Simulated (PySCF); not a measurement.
**SbH3 (SMILES [H][Sb]([H])[H]): levels of theory compared**

We compute a comparison of 6 runs (PBE/STO-6G, r2SCAN/STO-6G, BCCD(T)/STO-6G, CCSDT(Q)/STO-6G, NEVPT2(2,2)/STO-6G, UCCSD(T)/STO-6G) of SbH3. Input form: a Python script.

The results are computed with PySCF 2.14.0.

3 further runs of the same task are left out: 3 set aside as unsound or not needed.

## Step 1: The structure to begin with

The species is SbH3 (4 atoms), meant as a singlet with charge 0. As SMILES, `[H][Sb]([H])[H]`. The Sb1–H3 distance was set to 2.528 Å, away from the relaxed value. At this shape a bond of the SMILES string is far longer than usual.

Bond lengths: Sb1–H2 1.686 Å, Sb1–H4 1.686 Å. Angles: H2–Sb1–H4 88.6°.

## Step 2: A single-point energy at PBE/STO-6G (run 1)

File mol.xyz:

```xyz
4
H3Sb
Sb     0.320235    -0.585121     1.248668
H      1.688435    -0.623041     0.264958
H     -0.656650     1.191140    -0.261420
H     -0.375145    -1.759221     0.257868
```

File run.py:

```python
from pyscf import gto, dft

molecule = gto.M(
    atom='mol.xyz',
    verbose=4,
    basis='sto-6g',
    spin=0,
    charge=0,
    max_memory=1860,
)

calc0 = dft.RKS(molecule)
calc0.xc = 'pbe'
calc0.conv_tol = 1e-10
calc0.grids.level = 5
calc0.kernel()
if not calc0.converged:
    calc0 = calc0.newton().run(calc0.mo_coeff, calc0.mo_occ)

etot = calc0.e_tot
print(f'total energy: {etot:.8f} hartree')
```

Run with:

```bash
$ OMP_NUM_THREADS=1 python run.py
```

Standard output:

```text
PySCF version 2.14.0

[... 79 lines left out ...]
converged SCF energy = -6286.97337519614
total energy: -6286.97337520 hartree
```

It took 8.4 s on 1 thread of Arm Neoverse N1, shared host; peak memory 0.23 GiB.

## Step 3: A single-point energy at r2SCAN/STO-6G (run 2)

File job.py:

```python
from pyscf import gto, dft

mol = gto.Mole()
mol.atom = '''
Sb     0.605156    -1.105718     2.359641
H      3.190680    -1.177377     0.500698
H     -1.240889     2.250928    -0.494012
H     -0.708921    -3.324446     0.487300
'''
mol.max_memory = 1860
mol.basis = 'sto-6g'
mol.unit = 'bohr'
mol.verbose = 3
mol.build()

ks = dft.RKS(mol)
ks.xc = 'r2scan'
ks.conv_tol = 1e-10
ks.grids.level = 5
ks.kernel()
if not ks.converged:
    ks = ks.newton().run(ks.mo_coeff, ks.mo_occ)

etot = ks.e_tot
print('E = %.10f Eh' % etot)
```

Run with:

```bash
$ OMP_NUM_THREADS=1 python job.py
```

Standard output:

```text
converged SCF energy = -6287.75052022225
E = -6287.7505202222 Eh
```

It took 11 s on 1 thread of Arm Neoverse N1, shared host; peak memory 0.24 GiB.

Run 3 isn't shown in full; the table further down has it.

## Step 4: The energy at CCSDT(Q)/STO-6G (run 4)

File input.py:

```python
from pyscf import gto, scf, cc

mol = gto.Mole()
mol.atom = [
    ('Sb', (0.320235, -0.585121, 1.248668)),
    ('H', (1.688435, -0.623041, 0.264958)),
    ('H', (-0.656650, 1.191140, -0.261420)),
    ('H', (-0.375145, -1.759221, 0.257868)),
]
mol.max_memory = 1860
mol.spin = 0
mol.verbose = 3
mol.basis = 'sto-6g'
mol.build()

mf = scf.RHF(mol)
mf.conv_tol = 1e-10
mf.kernel()
if not mf.converged:
    mf = mf.newton().run(mf.mo_coeff, mf.mo_occ)

mycc = cc.CCSDT(mf, frozen=18)
mycc.kernel()
e_bracket, e_q = mycc.ccsdt_q()
e_final = mycc.e_tot + e_q
print('Final energy', e_final)
```

Run with:

```bash
$ OMP_NUM_THREADS=1 python input.py
```

Standard output:

```text
converged SCF energy = -6285.26100309499
_make_eris_incore_RCCSDT

WARN: A large `blksize` is being used, which may cause large memory consumption
      for storing contraction intermediates. If memory is sufficient, consider using
      `pyscf.cc.rccsdt_highm.RCCSDT` instead.

RCCSDT converged
E(RCCSDT) = -6285.369410386225   E_corr = -0.1084072912388723
E_corr(same-spin) = -6.70095487992493e-05
E_corr(oppo-spin) = -0.108340281690073
_make_eris_incore_RCCSDT
Final energy -6285.369363383131
```

Wall time 5.7 s (1 thread of Arm Neoverse N1, shared host); peak memory 0.11 GiB.

Run 5 isn't shown in full; the table further down has it.

## Step 5: A single-point energy at UCCSD(T)/STO-6G (run 6)

File calc.py:

```python
from pyscf import gto, cc

molecule = gto.M(
    atom=[
    ('Sb', (0.320235, -0.585121, 1.248668)),
    ('H', (1.688435, -0.623041, 0.264958)),
    ('H', (-0.656650, 1.191140, -0.261420)),
    ('H', (-0.375145, -1.759221, 0.257868)),
],
    max_memory=1860,
    verbose=3,
    basis='sto-6g',
)

hf = molecule.UHF()
hf.conv_tol = 1e-10
hf.kernel()
if not hf.converged:
    hf = hf.newton().run(hf.mo_coeff, hf.mo_occ)
for _ in range(3):
    mo, _, stable, _ = hf.stability(return_status=True)
    if stable:
        break
    hf.kernel(hf.make_rdm1(mo, hf.mo_occ))

mycc = cc.CCSD(hf, frozen=18)
mycc.kernel()
e_t = mycc.ccsd_t()
etot = mycc.e_tot + e_t
print('E(%s) = %.9f' % ('CCSD(T)', etot))
```

Run with:

```bash
$ OMP_NUM_THREADS=1 python calc.py
```

Standard output:

```text
converged SCF energy = -6285.26100309498  <S^2> = 1.0835777e-12  2S+1 = 1
<class 'pyscf.scf.uhf.UHF'> wavefunction has an internal instability
converged SCF energy = -6285.29994681663  <S^2> = 0.74305884  2S+1 = 1.9930467
<class 'pyscf.scf.uhf.UHF'> wavefunction is stable in the internal stability analysis
E(UCCSD) = -6285.368107697698  E_corr = -0.06816088107311752
UCCSD(T) correction = -0.000669036919805547
E(CCSD(T)) = -6285.368776735
```

Wall time 3.6 s (1 thread of Arm Neoverse N1, shared host); peak memory 0.12 GiB.

## Step 6: The series

```
run               level  integration grid  frozen core orbitals   energy (Eh)  dipole moment (D) of the reference  HOMO energy (eV)  LUMO energy (eV)  wall time
  1          PBE/STO-6G                 5                     –  -6286.973375                                1.06             -3.59             -0.41      8.4 s
  2       r2SCAN/STO-6G                 5                     –  -6287.750520                                1.01             -3.83             -0.34       11 s
  3      BCCD(T)/STO-6G                 –                    18  -6285.369336                                   –                 –                 –      3.6 s
  4     CCSDT(Q)/STO-6G                 –                    18  -6285.369363                                0.78             -6.57              4.13      5.7 s
  5  NEVPT2(2,2)/STO-6G                 –                     –  -6285.354822                                0.78             -6.57              4.13      3.3 s
  6     UCCSD(T)/STO-6G                 –                    18  -6285.368777                                0.87             -6.68              4.52      3.6 s
```

## Step 7: Summary of results

```
                                           quantity           value
                                run 6: total energy  -6285.36878 Eh
        run 6: dipole moment (Hartree–Fock density)          0.87 D
         run 6: HOMO energy (Hartree–Fock orbitals)        -6.68 eV
         run 6: LUMO energy (Hartree–Fock orbitals)         4.52 eV
       run 6: HOMO–LUMO gap (Hartree–Fock orbitals)        11.20 eV
run 6: correlation energy (18 core orbitals frozen)       -68.8 mEh
                              run 6: (T) correction       -0.67 mEh
           run 6: ⟨S²⟩ of the reference determinant           0.743
                               run 6: T1 diagnostic           0.069
```

In words: Totals of different functionals can't be ranked against each other. In runs 1, 2, 3, 4, 5, 6 the basis is minimal, so the values are rough. In runs 1, 2, 3, 4, 5, 6 relativity is left out where basis or elements ask for it. Spin contamination of the reference: run 6 ⟨S²⟩ = 0.74. Where it is this large, the reference is a mixture of spin states, and values that rest on it are in doubt. All runs together took 35 s, the longest 11 s.
